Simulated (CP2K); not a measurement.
# SiH4S2O (SMILES O[SiH](S)S): MNDOD

What is the energy change on altering one bond length of SiH4S2O at MNDOD? 

The calculation is run with CP2K 2026.2.

2 further runs of the same task are left out: 2 set aside as unsound or not needed.

## 1. Starting point

SiH4S2O has 8 atoms, charge 0, and is taken as a singlet. SMILES: `O[SiH](S)S`. The shape is that of a GFN2-xTB optimisation. This is one conformer, not always the lowest.

Bond lengths: O1–Si2 1.606 Å, Si2–S3 2.155 Å, Si2–S4 2.156 Å, O1–H5 0.955 Å, Si2–H6 1.444 Å, S3–H7 1.324 Å, S4–H8 1.325 Å. Angles: O1–Si2–S3 109.0°, O1–Si2–S4 109.1°, S3–Si2–S4 110.9°, O1–Si2–H6 104.1°, S3–Si2–H6 111.7°, S4–Si2–H6 111.7°, Si2–O1–H5 123.8°, Si2–S3–H7 97.5°, Si2–S4–H8 97.5°.

## 2. The energy at MNDOD

calc.inp reads:

```
&GLOBAL
   PROJECT_NAME calc
   RUN_TYPE ENERGY
   PRINT_LEVEL MEDIUM
&END GLOBAL

&FORCE_EVAL
   METHOD Quickstep
   &DFT
      CHARGE 0
      MULTIPLICITY 1
      &QS
         METHOD MNDOD
         EPS_DEFAULT 1.0E-10
         &SE
            &COULOMB
               CUTOFF [angstrom] 50
               RC_RANGE [angstrom] 0
            &END COULOMB
            &EXCHANGE
               CUTOFF [angstrom] 50
               RC_RANGE [angstrom] 0
            &END EXCHANGE
         &END SE
      &END QS
      &POISSON
         PERIODIC NONE
         POISSON_SOLVER ANALYTIC
      &END POISSON
      &SCF
         SCF_GUESS ATOMIC
         EPS_SCF 1.0E-06
         MAX_SCF 150
         ADDED_MOS 8
         &DIAGONALIZATION
            ALGORITHM STANDARD
         &END DIAGONALIZATION
         &MIXING
            METHOD DIRECT_P_MIXING
            ALPHA 0.4
         &END MIXING
      &END SCF
      &PRINT
         &MOMENTS
            PERIODIC F
            REFERENCE COM
            MAX_MOMENT 1
         &END MOMENTS
         &MO ON
            ENERGIES T
            OCCUPATION_NUMBERS T
            NDIGITS 6
            &EACH
               QS_SCF 0
            &END EACH
            ADD_LAST NUMERIC
         &END MO
         &HIRSHFELD OFF
         &END HIRSHFELD
      &END PRINT
   &END DFT
   &SUBSYS
      &CELL
         ABC [angstrom] 11.3 11.6 10.9
         PERIODIC NONE
      &END CELL
      &COORD
         UNIT bohr
         O     -1.4938096     3.0082928    -1.2992245
         Si    -0.0325978     0.9206179     0.3482765
         S      3.0417032    -0.5939787    -1.8525174
         S     -2.6514747    -2.0153173     1.4052003
         H     -2.2995888     2.6604131    -2.8752750
         H      0.8664961     2.3012140     2.5231056
         H      3.5308399    -2.5800620    -0.4106186
         H     -0.9615682    -3.7011798     2.1610719
      &END COORD
      &TOPOLOGY
         &CENTER_COORDINATES
         &END CENTER_COORDINATES
      &END TOPOLOGY
   &END SUBSYS
&END FORCE_EVAL
```

Command:

```console
$ OMP_NUM_THREADS=1 cp2k.psmp -i calc.inp > calc.out 2>&1
```

The program printed:

```text
CP2K| version string:                                       CP2K version 2026.2
 CP2K| Input file name                                                  calc.inp

 GLOBAL| Basis set file name                                           BASIS_SET
 GLOBAL| Potential file name                                           POTENTIAL
 GLOBAL| Coordinate file name                                      __STD_INPUT__
 GLOBAL| Method name                                                        CP2K
 GLOBAL| Project name                                                       calc
 GLOBAL| Run type                                                         ENERGY
 GLOBAL| FFT library                                                       FFTW3
 GLOBAL| Diagonalization library                                       ScaLAPACK
 GLOBAL| Global print level                                               MEDIUM
 GLOBAL| Total number of message passing processes                             1
 GLOBAL| Number of threads for this process                                    1
 GLOBAL| CPU model name                                                  UNKNOWN

 CELL| Volume [angstrom^3]:                                          1428.772000
 CELL| Vector a [angstrom]:      11.300     0.000     0.000   |a| =    11.300000
 CELL| Vector b [angstrom]:       0.000    11.600     0.000   |b| =    11.600000
 CELL| Vector c [angstrom]:       0.000     0.000    10.900   |c| =    10.900000
 CELL| Angle (b,c), alpha [degree]:                                    90.000000
 CELL| Angle (a,c), beta  [degree]:                                    90.000000
 CELL| Angle (a,b), gamma [degree]:                                    90.000000
 CELL| Numerically orthorhombic:                                             YES
 CELL| Periodicity                                                          NONE

 GENERATE|  Preliminary Number of Bonds generated:                             0
 GENERATE|  Achieved consistency in connectivity generation.

                                   2008 - 2015

 SEMIEMPIRICAL|                             Coulomb Integral cutoff/taper values
 SEMIEMPIRICAL| Cutoff [a.u.]                                             94.486
 SEMIEMPIRICAL| Taper  [a.u.]                                             94.486
 SEMIEMPIRICAL| Range  [a.u.]                                              0.000

 SEMIEMPIRICAL|                            Exchange Integral cutoff/taper values
 SEMIEMPIRICAL| Cutoff [a.u.]                                             94.486
 SEMIEMPIRICAL| Taper  [a.u.]                                             94.486
 SEMIEMPIRICAL| Range  [a.u.]                                              0.000

 ATOMIC KIND INFORMATION

  1. Atomic kind: O                                     Number of atoms:       1

     Orbital Basis Set                                             Oxygen_STO-6G

       Number of orbital shell sets:                                           2
       Number of orbital shells:                                               2
       Number of primitive Cartesian functions:                               12
       Number of Cartesian basis functions:                                    4
       Number of spherical basis functions:                                    4
       Norm type:                                                              2

     AE Potential information for                                         Oxygen
       Gaussian exponent of the core charge distribution:               3.753049
       Electronic configuration (s p d ...):                       2   4   0   0

  2. Atomic kind: Si                                    Number of atoms:       1

     Orbital Basis Set                                            Silicon_STO-6G

       Number of orbital shell sets:                                           3
       Number of orbital shells:                                               3
       Number of primitive Cartesian functions:                               18
       Number of Cartesian basis functions:                                   10
       Number of spherical basis functions:                                    9
       Norm type:                                                              2

     AE Potential information for                                        Silicon
       Gaussian exponent of the core charge distribution:               1.623245
       Electronic configuration (s p d ...):                       2   2   0   0

  3. Atomic kind: S                                     Number of atoms:       2

     Orbital Basis Set                                             Sulfur_STO-6G

       Number of orbital shell sets:                                           3
       Number of orbital shells:                                               3
       Number of primitive Cartesian functions:                               18
       Number of Cartesian basis functions:                                   10
       Number of spherical basis functions:                                    9
       Norm type:                                                              2

     AE Potential information for                                         Sulfur
       Gaussian exponent of the core charge distribution:               1.922338
       Electronic configuration (s p d ...):                       2   4   0   0

  4. Atomic kind: H                                     Number of atoms:       4

     Orbital Basis Set                                           Hydrogen_STO-6G

       Number of orbital shell sets:                                           1
       Number of orbital shells:                                               1
       Number of primitive Cartesian functions:                                6
       Number of Cartesian basis functions:                                    1
       Number of spherical basis functions:                                    1
       Norm type:                                                              2

     AE Potential information for                                       Hydrogen
       Gaussian exponent of the core charge distribution:              12.500000
       Electronic configuration (s p d ...):                       1   0   0   0

 MOLECULE KIND INFORMATION

 All atoms are their own molecule, skipping detailed information

 TOTAL NUMBERS AND MAXIMUM NUMBERS

  Total number of            - Atomic kinds:                                   4
                             - Atoms:                                          8
                             - Shell sets:                                    15
                             - Shells:                                        15
                             - Primitive Cartesian functions:                 90
                             - Cartesian basis functions:                     38
                             - Spherical basis functions:                     35

  Maximum angular momentum of the orbital basis functions:                     2

 MODULE QUICKSTEP: ATOMIC COORDINATES IN ANGSTROM

   Atom Kind Element         X             Y             Z       Z(eff)     Mass
      1    1 O     8      4.626840      7.575250      4.855660   6.0000  15.9994
      2    2 Si   14      5.400080      6.470500      5.727480   4.0000  28.0855
      3    3 S    16      7.026930      5.669010      4.562870   6.0000  32.0650
      4    3 S    16      4.014230      4.916870      6.286780   6.0000  32.0650
      5    4 H     1      4.200440      7.391160      4.021650   1.0000   1.0079
      6    4 H     1      5.875860      7.201080      6.878350   1.0000   1.0079
      7    4 H     1      7.285770      4.618020      5.325890   1.0000   1.0079
      8    4 H     1      4.908490      4.024750      6.686770   1.0000   1.0079

 SCF PARAMETERS         Density guess:                                    ATOMIC
                        --------------------------------------------------------
                        max_scf:                                             150
                        max_scf_history:                                       0
                        max_diis:                                              4
                        --------------------------------------------------------
                        eps_scf:                                        1.00E-06
                        eps_scf_history:                                0.00E+00
                        eps_diis:                                       1.00E-01
                        eps_eigval:                                     1.00E-05
                        --------------------------------------------------------
                        level_shift [a.u.]:                             0.000000
                        added MOs                                         8    0
                        --------------------------------------------------------
                        Mixing method:                           DIRECT_P_MIXING
                        --------------------------------------------------------
                        No outer SCF

 PW_GRID| Information for grid number                                          1
 PW_GRID| Cutoff [a.u.]                                                      1.0
 PW_GRID| spherical cutoff:                                                   NO
 PW_GRID|   Bounds   1             -4       4                Points:           9
 PW_GRID|   Bounds   2             -4       4                Points:           9
 PW_GRID|   Bounds   3             -4       4                Points:           9
 PW_GRID| Volume element (a.u.^3)   13.23         Volume (a.u.^3)      9641.8315
 PW_GRID| Grid span                                                    FULLSPACE

 POISSON| Solver                                                        ANALYTIC
 POISSON| Periodicity                                                       NONE

 Extrapolation method: initial_guess

 Number of electrons:                                                         26
 Number of occupied orbitals:                                                 13
 Number of molecular orbitals:                                                21

 Number of orbital functions:                                                 35
 Number of independent orbital functions:                                     35

 SCF WAVEFUNCTION OPTIMIZATION

  Step     Update method      Time    Convergence         Total energy    Change
  ------------------------------------------------------------------------------
     1 P_Mix/Diag. 0.40E+00    0.0     0.71185004       -25.9960843037 -2.60E+01
     2 P_Mix/Diag. 0.40E+00    0.0     0.44006846       -27.6665336580 -1.67E+00
     3 P_Mix/Diag. 0.40E+00    0.0     0.27095963       -28.8817703341 -1.22E+00
     4 P_Mix/Diag. 0.40E+00    0.0     0.16805359       -29.6939593498 -8.12E-01
     5 P_Mix/Diag. 0.40E+00    0.0     0.10441617       -30.2137708736 -5.20E-01
     6 P_Mix/Diag. 0.40E+00    0.0     0.06511256       -30.5385825169 -3.25E-01
     7 DIIS/Diag.  0.62E-02    0.0     0.08576817       -30.7387545176 -2.00E-01
     8 DIIS/Diag.  0.10E-02    0.0     0.00115596       -31.0498959522 -3.11E-01
     9 DIIS/Diag.  0.10E-02    0.0     0.00295906       -31.0498905957  5.36E-06
    10 DIIS/Diag.  0.20E-02    0.0     0.00595403       -31.0498413251  4.93E-05
    11 DIIS/Diag.  0.96E-03    0.0     0.00410737       -31.0499072647 -6.59E-05
    12 DIIS/Diag.  0.14E-03    0.0     0.00085178       -31.0499255808 -1.83E-05
    13 DIIS/Diag.  0.25E-04    0.0     0.00007201       -31.0499261077 -5.27E-07
    14 DIIS/Diag.  0.53E-05    0.0     0.00003211       -31.0499261222 -1.45E-08
    15 DIIS/Diag.  0.12E-05    0.0     0.00000410       -31.0499261232 -9.13E-10
    16 DIIS/Diag.  0.45E-06    0.0     0.00000094       -31.0499261232 -2.74E-11

  *** SCF run converged in    16 steps ***

  Core-core repulsion energy [eV]:                           1458.61797262177492
  Core Hamiltonian energy [eV]:                             -1387.45490224134778
  Two-electron integral energy [eV]:                        -1832.14905767190749
  Electronic energy [eV]:                                   -2303.52943107730152

  Total energy [eV]:                                         -844.91145845552660

  Atomic reference energy [eV]:                               840.74197357289131
  Heat of formation [kcal/mol]:                               -96.15061318838615

 MO| EIGENVALUES AND OCCUPATION NUMBERS
 MO|
 MO|  Index      Eigenvalue [a.u.]        Eigenvalue [eV]             Occupation
 MO|      1              -1.550507             -42.191432               2.000000
 MO|      2              -0.818646             -22.276490               2.000000
 MO|      3              -0.776406             -21.127095               2.000000
 MO|      4              -0.761352             -20.717431               2.000000
 MO|      5              -0.637357             -17.343365               2.000000
 MO|      6              -0.590033             -16.055627               2.000000
 MO|      7              -0.557982             -15.183468               2.000000
 MO|      8              -0.502583             -13.675969               2.000000
 MO|      9              -0.499966             -13.604760               2.000000
 MO|     10              -0.436224             -11.870271               2.000000
 MO|     11              -0.399041             -10.858455               2.000000
 MO|     12              -0.381881             -10.391501               2.000000
 MO|     13              -0.363813              -9.899852               2.000000
 MO|     14               0.007783               0.211785               0.000000
 MO|     15               0.058845               1.601258               0.000000
 MO|     16               0.060732               1.652599               0.000000
 MO|     17               0.074198               2.019035               0.000000
 MO|     18               0.082460               2.243851               0.000000
 MO|     19               0.097607               2.656030               0.000000
 MO|     20               0.196353               5.343028               0.000000
 MO|     21               0.450222              12.251177               0.000000
 MO| Sum:                                                              26.000000
 MO| E(Fermi):           -0.363813 a.u.         -9.899852 eV
 MO| Band gap:            0.371596 a.u.         10.111637 eV

 POPULATION ANALYSIS

  # Atom   Element   Kind        Atomic population                    Net charge
       1      O         1                 6.373625                     -0.373625
       2      Si        2                 3.454759                      0.545241
       3      S         3                 6.154227                     -0.154227
       4      S         3                 6.154088                     -0.154088
       5      H         4                 0.730831                      0.269169
       6      H         4                 1.195484                     -0.195484
       7      H         4                 0.968459                      0.031541
       8      H         4                 0.968526                      0.031474
 # Total charge                          26.000000                      0.000000

 SE_DIPOLE| Dipole type                                             non-periodic
 SE_DIPOLE| Moment [a.u.]           0.00701086       0.49204780       0.23288250
 SE_DIPOLE| Moment [Debye]          0.01781982       1.25066063       0.59192822
 SE_DIPOLE| Derivative [a.u.]       0.00000000       0.00000000       0.00000000

 ENERGY| Total FORCE_EVAL ( QS ) energy [hartree]            -31.049926123178558

 MEMORY| Estimated peak process memory [MiB]                                 138

 -------------------------------------------------------------------------------
 ----                             MULTIGRID INFO                            ----
 -------------------------------------------------------------------------------
 total grid count     :          2970              cutoff [a.u.]            1.00

 -------------------------------------------------------------------------------
 -                                                                             -
 -                                T I M I N G                                  -
 -                                                                             -
 -------------------------------------------------------------------------------
 SUBROUTINE                       CALLS  ASD         SELF TIME        TOTAL TIME
                                MAXIMUM       AVERAGE  MAXIMUM  AVERAGE  MAXIMUM
 CP2K                                 1  1.0    0.003    0.003    0.035    0.035
 qs_energies                          1  2.0    0.000    0.000    0.028    0.028
 scf_env_do_scf                       1  3.0    0.000    0.000    0.026    0.026
 scf_env_do_scf_inner_loop           16  4.0    0.001    0.001    0.026    0.026
 qs_scf_new_mos                      16  5.0    0.000    0.000    0.017    0.017
 calculate_dm_sparse                 16  6.0    0.000    0.000    0.010    0.010
 cp_dbcsr_plus_fm_fm_t               16  7.0    0.000    0.000    0.009    0.009
 dbcsr_multiply_generic              16  8.0    0.000    0.000    0.007    0.007
 qs_ks_update_qs_env                 16  5.0    0.000    0.000    0.007    0.007
 rebuild_ks_matrix                   16  6.0    0.000    0.000    0.007    0.007
 build_se_fock_matrix                16  7.0    0.000    0.000    0.007    0.007
 build_fock_matrix_coulomb           16  8.0    0.002    0.002    0.004    0.004
 make_m2s                            32  9.0    0.000    0.000    0.004    0.004
 eigensolver_simple                  16  6.0    0.001    0.001    0.004    0.004
 qs_init_subsys                       1  2.0    0.001    0.001    0.003    0.003
 -------------------------------------------------------------------------------

 -------------------------------------------------------------------------------
```

Wall time 0.28 s (1 thread of Arm Neoverse V1, shared host).

(Part 1 of 2 ends here.)
